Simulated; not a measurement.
# NClO (nitrosyl chloride) at B3LYP/6-31G(d) (Cartesian functions)

Aim: the electronic atomisation energy of NClO (nitrosyl chloride) at B3LYP/6-31G* (Cartesian functions), from 4 runs. 

The calculation is run with an electronic-structure code.

49 further runs of the same task are left out: 1 that didn't finish, 48 set aside as unsound or not needed.

### 1 The structure to begin with

NClO has 3 atoms, charge 0, and is taken as a singlet. As SMILES, `O=NCl`. The coordinates come from a PBE0-D4/def2-TZVP relaxation.

Bond lengths: O1–N2 1.127 Å, N2–Cl3 1.944 Å. Angles: O1–N2–Cl3 113.9°.

### 2 A single-point energy at B3LYP/6-31G(d) (Cartesian functions)

Input file run.yaml:

```yaml
crystal:
  periodic: [false, false, false]
  atoms:
    - {symbol: O, position_ang: [1.000080, -0.338330, 0.513880]}
    - {symbol: N, position_ang: [0.052050, -0.599550, -0.035840]}
    - {symbol: Cl, position_ang: [-1.052130, 0.937900, -0.478040]}
basis:
  gaussian:
    orbitals: "6-31G*"
hamiltonian:
  xc: {name: B3LYP}
accuracy: high
output:
  orbitals: {seedname: orbitals}
```

Launch:

```
$ dft run run.yaml --threads 1 --pin off --max-ram 3480MiB --events-out events.jsonl --progress --plain --runs-dir runs
```

Standard output:

```text
Warning: RAYON_NUM_THREADS=1 ignored (pool sized by the plan → 1); use --threads N
Functional definition: B3LYP
  name "B3LYP"
  parameter a0 = 0.2
  parameter ax = 0.72
  parameter ac = 0.81
  exchange = (1 - a0 - ax)*slater_x + ax*b88_x + a0*exact_x
  correlation = (1 - ac)*vwn_rpa_c + ac*lyp_c
918 factors; integrals over basis functions are off by at most 3.6e-9 eV
mean field evaluation 1: about -16055.9731 eV, gradient 2.3e1 eV
mean field evaluation 2: about -16052.9805 eV, gradient 4.5e1 eV
mean field evaluation 4: about -16056.9537 eV, gradient 4.3e0 eV
mean field evaluation 8: about -16056.9999 eV, gradient 2.6e-2 eV
mean field evaluation 16: about -16056.9999 eV, gradient 1.2e-6 eV
mean field -16056.99986451 eV, -590.0838611953 hartree, gradient 3.8e-8 eV, S^2 0.000000; 0 other end points of the search recorded, 0 dependent functions left out
reference -16056.99988978 eV, -590.0838621240 hartree; 16, 16 occupied and 33, 33 virtual orbitals, 918 factors
Total energy: -16056.99988978 eV, -590.0838621240 hartree
```

Run time: 1.6 s. Hardware: 1 thread of Arm Neoverse V2, shared host; peak memory 0.12 GiB.

### 3 The Cl atom at the same level

Input file in.yaml:

```yaml
basis:
  gaussian:
    orbitals: "6-31G*"
crystal:
  periodic: [false, false, false]
  atoms:
    - symbol: Cl
      position_ang: [0.000000, 0.000000, 0.000000]
magnetization:
  spin_polarized: true
  initial_magnetization: 1
hamiltonian:
  xc: {name: B3LYP}
accuracy: high
```

Run the same way, it converges to -460.13624 Eh (log not shown).

### 4 The N atom, same level

Input file molecule.yaml:

```yaml
crystal:
  periodic: [false, false, false]
  atoms:
    - {symbol: "N", position_ang: [0.000000, 0.000000, 0.000000]}
basis:
  gaussian: {orbitals: "6-31G*"}
total_charge: 0
magnetization: {spin_polarized: true, initial_magnetization: 3}
hamiltonian: {xc: {name: B3LYP}}
accuracy: high
```

Run the same way, it converges to -54.58449 Eh (log not shown).

### 5 The O atom, same level

Input file in.yaml:

```yaml
crystal:
  periodic: [false, false, false]
  atoms:
    - {symbol: O, position_ang: [0.000000, 0.000000, 0.000000]}
basis:
  gaussian: {orbitals: "6-31G*"}
hamiltonian: {xc: {name: B3LYP}}
magnetization: {spin_polarized: true, initial_magnetization: 2}
accuracy: high
```

Run the same way, it converges to -75.06062 Eh (log not shown).

### 6 Summary of results

Level: B3LYP/6-31G* (Cartesian functions).

```
                     quantity          value
       molecule: total energy  -590.08386 Eh
        molecule: HOMO energy       -8.26 eV
        molecule: LUMO energy       -3.79 eV
      molecule: HOMO–LUMO gap        4.47 eV
        Cl atom: total energy  -460.13624 Eh
                Cl atom: ⟨S²⟩          0.752
         N atom: total energy   -54.58449 Eh
                 N atom: ⟨S²⟩          3.752
         O atom: total energy   -75.06062 Eh
                 O atom: ⟨S²⟩          2.002
electronic atomisation energy       8.232 eV
```

**Reading.** Taking the molecule apart into free atoms costs 8.23 eV (794 kJ/mol), before zero-point energy and without spin-orbit coupling.
